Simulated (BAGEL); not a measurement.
# Li4H4 ((LiH)4 cube): HF/STO-3G (density fitting with qzvpp-jkfit)

Aim: the vertical ionisation energy of Li4H4 ((LiH)4 cube) at HF/STO-3G (density fitting with qzvpp-jkfit), from 2 runs. 

Program for the calculation: BAGEL 1.2.2.

1 further run of the same task is left out (it didn't finish).

## Step 1: The system as given

Li4H4 has 8 atoms, charge 0, and is taken as a singlet. Geometry: a GFN1-xTB relaxation, a rough one for these elements and not checked as a minimum.

Bond lengths: Li1–H2 1.832 Å, H2–Li3 1.826 Å, Li1–H4 1.824 Å, Li3–H4 1.837 Å, H4–Li5 1.832 Å, Li1–H6 1.831 Å, Li5–H6 1.833 Å, H2–Li7 1.840 Å, H6–Li7 1.831 Å, Li3–H8 1.825 Å, Li5–H8 1.825 Å, Li7–H8 1.827 Å. Some angles: Li1–H2–Li3 82.9°, Li1–H2–Li7 82.5°, Li3–H2–Li7 82.6°, Li1–H4–Li3 82.8°, Li1–H4–Li5 83.0°, Li3–H4–Li5 82.5°, Li1–H6–Li5 82.8°, Li1–H6–Li7 82.8°, Li5–H6–Li7 82.6°, Li3–H8–Li5 83.0°.

## Step 2: The energy at HF/STO-3G (density fitting with qzvpp-jkfit)

hf.json

```json
{ "bagel" : [

{
  "title" : "molecule",
  "basis" : "sto-3g",
  "df_basis" : "qzvpp-jkfit",
  "angstrom" : "true",
  "geometry" : [
    { "atom" : "Li", "xyz" : [    1.293290,    0.325620,    0.645200 ] },
    { "atom" : "H", "xyz" : [    0.541010,    1.489960,   -0.553290 ] },
    { "atom" : "Li", "xyz" : [   -0.996260,    1.046320,    0.327570 ] },
    { "atom" : "H", "xyz" : [   -0.198880,    0.067650,    1.662670 ] },
    { "atom" : "Li", "xyz" : [   -0.485230,   -1.311870,    0.491600 ] },
    { "atom" : "H", "xyz" : [    1.125480,   -1.185740,   -0.374880 ] },
    { "atom" : "Li", "xyz" : [    0.180880,   -0.063960,   -1.470610 ] },
    { "atom" : "H", "xyz" : [   -1.460300,   -0.367970,   -0.728270 ] }
  ]
},
{
  "title" : "hf"
},
{
  "title" : "print",
  "file" : "orbitals.molden",
  "orbitals" : "true"
}

]}
```

The run is started by

```console
$ BAGEL_NUM_THREADS=1 BAGEL hf.json > hf.out
```

The program printed:

```text
* using 1 threads per process

  ===============================================================
  ===============================================================

  *** Geometry ***

  { "atom" : "Li", "xyz" : [      2.443964,      0.615333,      1.219251 ] },
  { "atom" : "H", "xyz" : [      1.022361,      2.815616,     -1.045567 ] },
  { "atom" : "Li", "xyz" : [     -1.882659,      1.977258,      0.619018 ] },
  { "atom" : "H", "xyz" : [     -0.375829,      0.127840,      3.141991 ] },
  { "atom" : "Li", "xyz" : [     -0.916952,     -2.479075,      0.928989 ] },
  { "atom" : "H", "xyz" : [      2.126849,     -2.240724,     -0.708421 ] },
  { "atom" : "Li", "xyz" : [      0.341814,     -0.120867,     -2.779050 ] },
  { "atom" : "H", "xyz" : [     -2.759567,     -0.695363,     -1.376231 ] },

  Number of auxiliary basis functions:      276

  Since a DF basis is specified, we compute 2- and 3-index integrals:
    o Being stored without compression. Storage requirement is 0.001 GB

  Number of basis functions:       24
  Number of electrons      :       16

    * METHOD: MOLECULE                             0.04

  *** RHF ***

  === Nuclear Repulsion ===
    25.3849566948

      * DIIS with orbital gradients will be used.

  === RHF iteration (sto-3g) ===
      0        -31.63517414          0.01078490           0.00
      1        -31.65681234          0.00288064           0.00
      2        -31.65834575          0.00045318           0.00
      3        -31.65837797          0.00002052           0.00
      4        -31.65837806          0.00000139           0.00
      5        -31.65837806          0.00000016           0.00
      6        -31.65837806          0.00000002           0.00
      7        -31.65837806          0.00000001           0.00
    * SCF iteration converged.

    * Permanent dipole moment:
           (    0.011847,     0.007356,     0.012753) a.u.

    * METHOD: HF                                   0.04

    * METHOD: PRINT                                0.00

  ===============================================================
```

Wall time 0.24 s (1 thread of Arm Neoverse V2, shared host).

## Step 3: The doublet cation at the same level

input.json

```json
{ "bagel": [

{
  "title": "molecule",
  "basis": "sto-3g",
  "df_basis": "qzvpp-jkfit",
  "angstrom": "true",
  "geometry": [
    { "atom": "Li", "xyz": [       1.293290,       0.325620,       0.645200 ] },
    { "atom": "H", "xyz": [       0.541010,       1.489960,      -0.553290 ] },
    { "atom": "Li", "xyz": [      -0.996260,       1.046320,       0.327570 ] },
    { "atom": "H", "xyz": [      -0.198880,       0.067650,       1.662670 ] },
    { "atom": "Li", "xyz": [      -0.485230,      -1.311870,       0.491600 ] },
    { "atom": "H", "xyz": [       1.125480,      -1.185740,      -0.374880 ] },
    { "atom": "Li", "xyz": [       0.180880,      -0.063960,      -1.470610 ] },
    { "atom": "H", "xyz": [      -1.460300,      -0.367970,      -0.728270 ] }
  ]
},

{ "title": "uhf", "charge": 1, "nopen": 1 },

{ "title": "print", "file": "orbitals.molden", "orbitals": "true" }

]}
```

The run is started by

```console
$ BAGEL_NUM_THREADS=1 BAGEL input.json > input.out
```

The program printed:

```text
* using 1 threads per process

  ===============================================================
  ===============================================================

  *** Geometry ***

  { "atom" : "Li", "xyz" : [      2.443964,      0.615333,      1.219251 ] },
  { "atom" : "H", "xyz" : [      1.022361,      2.815616,     -1.045567 ] },
  { "atom" : "Li", "xyz" : [     -1.882659,      1.977258,      0.619018 ] },
  { "atom" : "H", "xyz" : [     -0.375829,      0.127840,      3.141991 ] },
  { "atom" : "Li", "xyz" : [     -0.916952,     -2.479075,      0.928989 ] },
  { "atom" : "H", "xyz" : [      2.126849,     -2.240724,     -0.708421 ] },
  { "atom" : "Li", "xyz" : [      0.341814,     -0.120867,     -2.779050 ] },
  { "atom" : "H", "xyz" : [     -2.759567,     -0.695363,     -1.376231 ] },

  Number of auxiliary basis functions:      276

  Since a DF basis is specified, we compute 2- and 3-index integrals:
    o Being stored without compression. Storage requirement is 0.001 GB

  Number of basis functions:       24
  Number of electrons      :       16

    * METHOD: MOLECULE                             0.04

  *** Open-shell HF ***

  === Nuclear Repulsion ===
    25.3849566948

      * DIIS with orbital gradients will be used.

  === UHF iteration (sto-3g) ===
      0        -31.31045575          0.03091663           0.00
      1        -31.34938853          0.00925247           0.00
      2        -31.35641094          0.00488100           0.00
      3        -31.36065270          0.00393441           0.00
      4        -31.36535746          0.00286030           0.00
      5        -31.36845863          0.00128684           0.00
      6        -31.36916503          0.00123182           0.00
      7        -31.36948640          0.00085868           0.00
      8        -31.37000660          0.00063878           0.00
      9        -31.37009061          0.00027089           0.00
     10        -31.37013504          0.00016564           0.00
     11        -31.37014225          0.00009361           0.00
     12        -31.37014960          0.00001951           0.00
     13        -31.37014997          0.00001231           0.00
     14        -31.37015005          0.00000932           0.00
     15        -31.37015013          0.00000282           0.00
     16        -31.37015014          0.00000149           0.00
     17        -31.37015014          0.00000066           0.00
     18        -31.37015014          0.00000035           0.00
     19        -31.37015014          0.00000032           0.00
     20        -31.37015015          0.00000017           0.00
     21        -31.37015015          0.00000008           0.00
     22        -31.37015015          0.00000003           0.00
     23        -31.37015015          0.00000001           0.00
    * SCF iteration converged.

    * S^2 (UHF) is 0.7582

    * Permanent dipole moment:
           (    0.191219,    -0.056093,    -1.533562) a.u.

    * METHOD: UHF                                  0.10

    * METHOD: PRINT                                0.00

  ===============================================================
```

It took 0.3 s on 1 thread of Arm Neoverse V2, shared host.

## Step 4: Summary of results

Level: HF/STO-3G (density fitting with qzvpp-jkfit).

| quantity | value |
| --- | --- |
| singlet Li4H4: total energy | -31.65838 Eh |
| singlet Li4H4: dipole moment | 0.05 D |
| singlet Li4H4: HOMO energy | -9.00 eV |
| singlet Li4H4: LUMO energy | 3.31 eV |
| singlet Li4H4: HOMO–LUMO gap | 12.31 eV |
| doublet cation: total energy | -31.37015 Eh |
| doublet cation: ⟨S²⟩ | 0.758 |
| vertical ionisation energy (to the doublet cation) | 7.843 eV |

Removing an electron at fixed nuclei costs 7.84 eV (757 kJ/mol). The negative HOMO energy of the first species, 9.00 eV, lies 1.15 eV above that difference. In a minimal basis such a difference can be off by several eV, whatever the method.
